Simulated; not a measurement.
# C₄H₁₀O₅: geometry at several levels, part 3 of 4

The task, for C₄H₁₀O₅: geometry at several levels.

Gaussian bases. Earlier steps stand in the parts before.

### 4 Relaxation, HF/6-31G*

File input.yaml:

```yaml
crystal:
  periodic: [false, false, false]
  atoms:
    - { symbol: O, position_ang: [-1.71400139, 0.37960319, 0.93504898] }
    - { symbol: O, position_ang: [-0.000348, -2.0353706, 1.12206335] }
    - { symbol: C, position_ang: [-0.08206064, -1.13285325, 1.94906613] }
    - { symbol: C, position_ang: [1.01368499, -0.07539216, 1.95537728] }
    - { symbol: O, position_ang: [1.69332929, -0.16143578, 0.71305046] }
    - { symbol: O, position_ang: [-1.1695601, -0.62937195, -1.72465277] }
    - { symbol: C, position_ang: [-0.56306405, 0.12127909, -2.46422483] }
    - { symbol: C, position_ang: [0.21687623, 1.34878219, -2.03232096] }
    - { symbol: O, position_ang: [0.25558436, 1.60033937, -0.66175476] }
    - { symbol: H, position_ang: [-1.15415053, 0.99574155, 0.39846182] }
    - { symbol: H, position_ang: [-1.89131722, -0.2983342, 0.24997127] }
    - { symbol: H, position_ang: [-0.82190322, -1.14077173, 2.78733087] }
    - { symbol: H, position_ang: [0.59991005, 0.93987793, 2.11923905] }
    - { symbol: H, position_ang: [1.70026803, -0.30145622, 2.80969797] }
    - { symbol: H, position_ang: [1.37975702, -1.05842502, 0.39288107] }
    - { symbol: H, position_ang: [-0.54120478, -0.05391994, -3.58513411] }
    - { symbol: H, position_ang: [1.23309637, 1.26199744, -2.49987763] }
    - { symbol: H, position_ang: [-0.25506378, 2.21407641, -2.55979577] }
    - { symbol: H, position_ang: [0.88614738, 0.94270369, -0.23219743] }
basis:
  gaussian: { orbitals: "6-31G*" }
hamiltonian:
  xc: hf
relax:
  f_tol: 0.004
  max_steps: 150
```

Command:

```console
> dft run input.yaml --threads 4 --pin off --max-ram 10240MiB --backend cpu --events-out ev --progress --plain --runs-dir out
```

Log:

```text
Warning: RAYON_NUM_THREADS=4 ignored (pool sized by the plan → 4); use --threads N
The last accepted step is kept in <dir> (removed where the run ends without a failure and the disk answers)
Engine: dft, aarch64-unknown-linux-gnu
Functional definition: HF
  exchange = exact_x
  correlation = 0
1685 factors; integrals over basis functions are off by at most 4.3e-4 eV
mean field evaluation 1: about -14455.5753 eV, gradient 6.3e1 eV
mean field evaluation 2: about -14455.7252 eV, gradient 6.3e1 eV
mean field evaluation 4: about -14463.6843 eV, gradient 6.4e0 eV
mean field evaluation 8: about -14463.8296 eV, gradient 6.7e-1 eV
mean field -14463.83367793 eV, -531.5360837254 hartree, gradient 1.4e-5 eV, S^2 0.000000; 0 other end points of the search recorded, 0 dependent functions left out
the calculation of the forces begins
reference -14463.83367793 eV, -531.5360837254 hartree; 37, 37 occupied and 118, 118 virtual orbitals, 1685 factors
relax step   1: F+E_penalty+E_count = -14463.83367793 eV  Δ(F+E_penalty+E_count) = +0.000e0 eV  max|allowed force component| = 2.284e0 eV/Å  Δτ_max = 0.0000 Å  (43 SCF iters, accepted)
these checks for a lower state are left out or cut short: starts, cluster_reference, orbital_swaps, neighbouring_geometries, increment
1685 factors; integrals over basis functions are off by at most 3.8e-4 eV
mean field evaluation 16: about -14464.0907 eV, gradient 3.1e-1 eV
mean field -14464.28731577 eV, -531.5527546085 hartree, gradient 1.7e-5 eV, S^2 0.000000; 0 other end points of the search recorded, 0 dependent functions left out
the calculation of the forces begins
reference -14464.28731577 eV, -531.5527546085 hartree; 37, 37 occupied and 118, 118 virtual orbitals, 1685 factors
relax step   2: F+E_penalty+E_count = -14464.28731577 eV  Δ(F+E_penalty+E_count) = -4.536e-1 eV  max|allowed force component| = 1.702e0 eV/Å  Δτ_max = 0.1913 Å  (38 SCF iters, accepted)
these checks for a lower state are left out or cut short: starts, cluster_reference, orbital_swaps, neighbouring_geometries, increment
1685 factors; integrals over basis functions are off by at most 3.6e-4 eV
mean field -14464.34119223 eV, -531.5547345320 hartree, gradient 1.9e-5 eV, S^2 0.000000; 0 other end points of the search recorded, 0 dependent functions left out
the calculation of the forces begins
reference -14464.34119223 eV, -531.5547345320 hartree; 37, 37 occupied and 118, 118 virtual orbitals, 1685 factors
relax step   3: F+E_penalty+E_count = -14464.34119223 eV  Δ(F+E_penalty+E_count) = -5.388e-2 eV  max|allowed force component| = 2.445e0 eV/Å  Δτ_max = 0.1984 Å  (38 SCF iters, accepted)
[... from here on, the SCF cycles and remarks between the steps are left out ...]
relax step   4: F+E_penalty+E_count = -14464.44066697 eV  Δ(F+E_penalty+E_count) = -9.947e-2 eV  max|allowed force component| = 5.394e-1 eV/Å  Δτ_max = 0.1999 Å  (37 SCF iters, accepted)
relax step   5: F+E_penalty+E_count = -14464.46625796 eV  Δ(F+E_penalty+E_count) = -2.559e-2 eV  max|allowed force component| = 5.863e-1 eV/Å  Δτ_max = 0.2000 Å  (39 SCF iters, accepted)
relax step   6: F+E_penalty+E_count = -14464.45838196 eV  Δ(F+E_penalty+E_count) = +7.876e-3 eV  max|allowed force component| = 5.284e-1 eV/Å  Δτ_max = 0.0348 Å  (38 SCF iters, rejected (line search))
relax step   7: F+E_penalty+E_count = -14464.47477997 eV  Δ(F+E_penalty+E_count) = -8.522e-3 eV  max|allowed force component| = 1.679e-1 eV/Å  Δτ_max = 0.0170 Å  (39 SCF iters, accepted)
relax step   8: F+E_penalty+E_count = -14464.47898709 eV  Δ(F+E_penalty+E_count) = -4.207e-3 eV  max|allowed force component| = 1.005e-1 eV/Å  Δτ_max = 0.0548 Å  (38 SCF iters, accepted)
relax step   9: F+E_penalty+E_count = -14464.32589748 eV  Δ(F+E_penalty+E_count) = +1.531e-1 eV  max|allowed force component| = 2.611e0 eV/Å  Δτ_max = 0.1500 Å  (39 SCF iters, rejected (line search))
relax step  10: F+E_penalty+E_count = -14464.48218595 eV  Δ(F+E_penalty+E_count) = -3.199e-3 eV  max|allowed force component| = 4.246e-2 eV/Å  Δτ_max = 0.0750 Å  (38 SCF iters, accepted)
relax step  11: F+E_penalty+E_count = -14464.48356923 eV  Δ(F+E_penalty+E_count) = -1.383e-3 eV  max|allowed force component| = 1.570e-1 eV/Å  Δτ_max = 0.0735 Å  (37 SCF iters, accepted)
relax step  12: F+E_penalty+E_count = -14464.48536322 eV  Δ(F+E_penalty+E_count) = -1.794e-3 eV  max|allowed force component| = 8.743e-2 eV/Å  Δτ_max = 0.0414 Å  (38 SCF iters, accepted)
relax step  13: F+E_penalty+E_count = -14464.48483064 eV  Δ(F+E_penalty+E_count) = +5.326e-4 eV  max|allowed force component| = 1.539e-1 eV/Å  Δτ_max = 0.0413 Å  (38 SCF iters, rejected (line search))
relax step  14: F+E_penalty+E_count = -14464.48655021 eV  Δ(F+E_penalty+E_count) = -1.187e-3 eV  max|allowed force component| = 6.951e-2 eV/Å  Δτ_max = 0.0203 Å  (39 SCF iters, accepted)
relax step  15: F+E_penalty+E_count = -14464.48845202 eV  Δ(F+E_penalty+E_count) = -1.902e-3 eV  max|allowed force component| = 8.263e-2 eV/Å  Δτ_max = 0.0844 Å  (37 SCF iters, accepted)
relax step  16: F+E_penalty+E_count = -14464.48904540 eV  Δ(F+E_penalty+E_count) = -5.934e-4 eV  max|allowed force component| = 2.147e-1 eV/Å  Δτ_max = 0.0853 Å  (38 SCF iters, accepted)
relax step  17: F+E_penalty+E_count = -14464.48959188 eV  Δ(F+E_penalty+E_count) = -5.465e-4 eV  max|allowed force component| = 1.885e-1 eV/Å  Δτ_max = 0.0151 Å  (38 SCF iters, accepted)
relax step  18: F+E_penalty+E_count = -14464.49015934 eV  Δ(F+E_penalty+E_count) = -5.675e-4 eV  max|allowed force component| = 1.358e-1 eV/Å  Δτ_max = 0.0193 Å  (38 SCF iters, accepted)
relax step  19: F+E_penalty+E_count = -14464.49094251 eV  Δ(F+E_penalty+E_count) = -7.832e-4 eV  max|allowed force component| = 6.145e-2 eV/Å  Δτ_max = 0.0341 Å  (39 SCF iters, accepted)
relax step  20: F+E_penalty+E_count = -14464.49121786 eV  Δ(F+E_penalty+E_count) = -2.753e-4 eV  max|allowed force component| = 1.462e-1 eV/Å  Δτ_max = 0.0586 Å  (38 SCF iters, accepted)
relax step  21: F+E_penalty+E_count = -14464.49189260 eV  Δ(F+E_penalty+E_count) = -6.747e-4 eV  max|allowed force component| = 1.082e-1 eV/Å  Δτ_max = 0.0169 Å  (40 SCF iters, accepted)
relax step  22: F+E_penalty+E_count = -14464.49227218 eV  Δ(F+E_penalty+E_count) = -3.796e-4 eV  max|allowed force component| = 6.709e-2 eV/Å  Δτ_max = 0.0408 Å  (38 SCF iters, accepted)
relax step  23: F+E_penalty+E_count = -14464.49261475 eV  Δ(F+E_penalty+E_count) = -3.426e-4 eV  max|allowed force component| = 5.213e-2 eV/Å  Δτ_max = 0.0397 Å  (39 SCF iters, accepted)
relax step  24: F+E_penalty+E_count = -14464.49272209 eV  Δ(F+E_penalty+E_count) = -1.073e-4 eV  max|allowed force component| = 4.596e-2 eV/Å  Δτ_max = 0.0087 Å  (32 SCF iters, accepted)
relax step  25: F+E_penalty+E_count = -14464.49289894 eV  Δ(F+E_penalty+E_count) = -1.768e-4 eV  max|allowed force component| = 2.906e-2 eV/Å  Δτ_max = 0.0298 Å  (38 SCF iters, accepted)
relax step  26: F+E_penalty+E_count = -14464.49294073 eV  Δ(F+E_penalty+E_count) = -4.179e-5 eV  max|allowed force component| = 2.749e-2 eV/Å  Δτ_max = 0.0138 Å  (39 SCF iters, accepted)
relax step  27: F+E_penalty+E_count = -14464.49302245 eV  Δ(F+E_penalty+E_count) = -8.172e-5 eV  max|allowed force component| = 1.786e-2 eV/Å  Δτ_max = 0.0072 Å  (32 SCF iters, accepted)
relax step  28: F+E_penalty+E_count = -14464.49304383 eV  Δ(F+E_penalty+E_count) = -2.138e-5 eV  max|allowed force component| = 1.919e-2 eV/Å  Δτ_max = 0.0116 Å  (39 SCF iters, accepted)
relax step  29: F+E_penalty+E_count = -14464.49308972 eV  Δ(F+E_penalty+E_count) = -4.588e-5 eV  max|allowed force component| = 1.372e-2 eV/Å  Δτ_max = 0.0080 Å  (31 SCF iters, accepted)
relax step  30: F+E_penalty+E_count = -14464.49310508 eV  Δ(F+E_penalty+E_count) = -1.536e-5 eV  max|allowed force component| = 1.258e-2 eV/Å  Δτ_max = 0.0042 Å  (30 SCF iters, accepted)
relax step  31: F+E_penalty+E_count = -14464.49310821 eV  Δ(F+E_penalty+E_count) = -3.132e-6 eV  max|allowed force component| = 1.028e-2 eV/Å  Δτ_max = 0.0049 Å  (29 SCF iters, accepted)
relax step  32: F+E_penalty+E_count = -14464.49312000 eV  Δ(F+E_penalty+E_count) = -1.179e-5 eV  max|allowed force component| = 7.658e-3 eV/Å  Δτ_max = 0.0036 Å  (30 SCF iters, accepted)
relax step  33: F+E_penalty+E_count = -14464.49312703 eV  Δ(F+E_penalty+E_count) = -7.036e-6 eV  max|allowed force component| = 5.701e-3 eV/Å  Δτ_max = 0.0044 Å  (31 SCF iters, accepted)
relax step  34: F+E_penalty+E_count = -14464.49313136 eV  Δ(F+E_penalty+E_count) = -4.333e-6 eV  max|allowed force component| = 5.484e-3 eV/Å  Δτ_max = 0.0042 Å  (29 SCF iters, accepted)
these checks for a lower state are left out or cut short: starts, cluster_reference, orbital_swaps, neighbouring_geometries, increment
1685 factors; integrals over basis functions are off by at most 4.0e-4 eV
mean field -14464.49313347 eV, -531.5603182693 hartree, gradient 2.1e-5 eV, S^2 0.000000; 0 other end points of the search recorded, 0 dependent functions left out
the calculation of the forces begins
reference -14464.49313347 eV, -531.5603182693 hartree; 37, 37 occupied and 118, 118 virtual orbitals, 1685 factors
relax step  35: F+E_penalty+E_count = -14464.49313347 eV  Δ(F+E_penalty+E_count) = -2.101e-6 eV  max|allowed force component| = 3.758e-3 eV/Å  Δτ_max = 0.0032 Å  (29 SCF iters, accepted)
1685 factors; integrals over basis functions are off by at most 4.0e-4 eV
mean field evaluation 256: about -14464.4931 eV, gradient 4.6e-5 eV
mean field -14464.49313347 eV, -531.5603182693 hartree, gradient 2.1e-5 eV, S^2 0.000000; 1 other end points of the search recorded, 0 dependent functions left out
the calculation of the forces begins
reference -14464.49313347 eV, -531.5603182693 hartree; 37, 37 occupied and 118, 118 virtual orbitals, 1685 factors
Total energy: -14464.49313347 eV, -531.5603182693 hartree
Atom 0 at    -1.866795     0.484037     0.911796 Å, force    -0.001183    -0.002953     0.000844 eV/Å
Atom 1 at    -0.215150    -2.222538     1.656983 Å, force    -0.000369     0.001817    -0.000119 eV/Å
Atom 2 at     0.050921    -1.318675     2.382631 Å, force     0.002185    -0.003758     0.000540 eV/Å
Atom 3 at     1.020573    -0.236538     1.983473 Å, force    -0.002043     0.001624    -0.000053 eV/Å
Atom 4 at     1.384307    -0.360934     0.641233 Å, force     0.000241     0.000462    -0.000536 eV/Å
Atom 5 at    -0.687523    -0.650470    -1.860033 Å, force    -0.001166     0.000519    -0.000975 eV/Å
Atom 6 at    -0.316108     0.173690    -2.632186 Å, force     0.003069    -0.000093     0.000208 eV/Å
Atom 7 at     0.254500     1.513515    -2.233417 Å, force     0.000180    -0.000441    -0.001054 eV/Å
Atom 8 at     0.205636     1.751417    -0.872198 Å, force    -0.000436     0.001125     0.000808 eV/Å
Atom 9 at    -1.451423     1.118866     0.338539 Å, force     0.000362     0.001211    -0.001302 eV/Å
Atom 10 at    -1.941246    -0.294889     0.374898 Å, force     0.000457     0.001994     0.000666 eV/Å
Atom 11 at    -0.374426    -1.242147     3.383689 Å, force    -0.000996     0.000756    -0.000225 eV/Å
Atom 12 at     0.560020     0.726285     2.164732 Å, force     0.001053    -0.000564    -0.000283 eV/Å
Atom 13 at     1.899784    -0.314669     2.619561 Å, force     0.000059    -0.000318    -0.000130 eV/Å
Atom 14 at     0.960181    -1.141904     0.294085 Å, force     0.000029    -0.000392     0.000784 eV/Å
Atom 15 at    -0.356565    -0.008942    -3.710918 Å, force    -0.001112    -0.000276     0.000652 eV/Å
Atom 16 at     1.269269     1.569728    -2.630696 Å, force    -0.000948     0.000061     0.000067 eV/Å
Atom 17 at    -0.316809     2.288603    -2.734107 Å, force     0.000135    -0.000682     0.000027 eV/Å
Atom 18 at     0.706833     1.082634    -0.405835 Å, force     0.000480    -0.000093     0.000083 eV/Å
Dipole moment:     0.481769     0.298873    -0.360676 e Å
```

Wall time 2.2 min (4 threads of Arm Neoverse N1, shared host); peak memory 0.47 GiB.

The steps of the relaxation:

| step | E - E(step 1) (eV) | largest force component (eV/Å) |
| --- | --- | --- |
| 1 | 0.0000 | 2.2840 |
| 2 | -0.4536 | 1.7023 |
| 3 | -0.5075 | 2.4446 |
| 4 | -0.6070 | 0.5394 |
| 5 | -0.6326 | 0.5863 |
| 6 | -0.6247 | 0.5284 |
| 7 | -0.6411 | 0.1679 |
| 8 | -0.6453 | 0.1005 |
| 9 | -0.4922 | 2.6106 |
| 10 | -0.6485 | 0.0425 |
| 11 | -0.6499 | 0.1570 |
| 12 | -0.6517 | 0.0874 |
| 13 | -0.6512 | 0.1539 |
| 14 | -0.6529 | 0.0695 |
| 15 | -0.6548 | 0.0826 |
| 16 | -0.6554 | 0.2147 |
| 17 | -0.6559 | 0.1885 |
| 18 | -0.6565 | 0.1358 |
| 19 | -0.6573 | 0.0614 |
| 20 | -0.6575 | 0.1462 |
| 21 | -0.6582 | 0.1082 |
| 22 | -0.6586 | 0.0671 |
| 23 | -0.6589 | 0.0521 |
| 24 | -0.6590 | 0.0460 |
| 25 | -0.6592 | 0.0291 |
| 26 | -0.6593 | 0.0275 |
| 27 | -0.6593 | 0.0179 |
| 28 | -0.6594 | 0.0192 |
| 29 | -0.6594 | 0.0137 |
| 30 | -0.6594 | 0.0126 |
| 31 | -0.6594 | 0.0103 |
| 32 | -0.6594 | 0.0077 |
| 33 | -0.6594 | 0.0057 |
| 34 | -0.6595 | 0.0055 |
| 35 | -0.6595 | 0.0038 |

Step 1 is the start. Steps 6, 9, 13 were tried and not accepted.

Before: Bond lengths (14 of 16 bonds, heavy atoms first): O2–C3 1.227 Å, C3–C4 1.523 Å, C4–O5 1.419 Å, O6–C7 1.216 Å, C7–C8 1.517 Å, C8–O9 1.394 Å, O1–H10 0.990 Å, O1–H11 0.980 Å, C3–H12 1.118 Å, C4–H13 1.109 Å, C4–H14 1.119 Å, O5–H15 1.003 Å, C7–H16 1.135 Å, C8–H17 1.122 Å. Angles (14 of 21 angles, heavy atoms first): O2–C3–C4 117.8°, C3–C4–O5 107.4°, O6–C7–C8 125.6°, C7–C8–O9 116.1°, O2–C3–H12 123.0°, C4–C3–H12 118.6°, C3–C4–H13 111.6°, C3–C4–H14 107.7°, O5–C4–H13 111.3°, O5–C4–H14 111.2°, C4–O5–H15 100.6°, O6–C7–H16 121.0°, C8–C7–H16 113.3°, C7–C8–H17 106.5°.

After: Bond lengths (14 of 16 bonds, heavy atoms first): O2–C3 1.189 Å, C3–C4 1.507 Å, C4–O5 1.396 Å, O6–C7 1.189 Å, C7–C8 1.510 Å, C8–O9 1.383 Å, O1–H10 0.951 Å, O1–H11 0.949 Å, C3–H12 1.090 Å, C4–H13 1.083 Å, C4–H14 1.088 Å, O5–H15 0.954 Å, C7–H16 1.095 Å, C8–H17 1.091 Å. Angles (14 of 21 angles, heavy atoms first): O2–C3–C4 121.9°, C3–C4–O5 111.0°, O6–C7–C8 124.2°, C7–C8–O9 113.5°, O2–C3–H12 121.8°, C4–C3–H12 116.3°, C3–C4–H13 108.7°, C3–C4–H14 108.3°, O5–C4–H13 110.6°, O5–C4–H14 110.2°, C4–O5–H15 107.9°, O6–C7–H16 120.8°, C8–C7–H16 115.0°, C7–C8–H17 107.5°.

(Continued in part 4 of 4.)
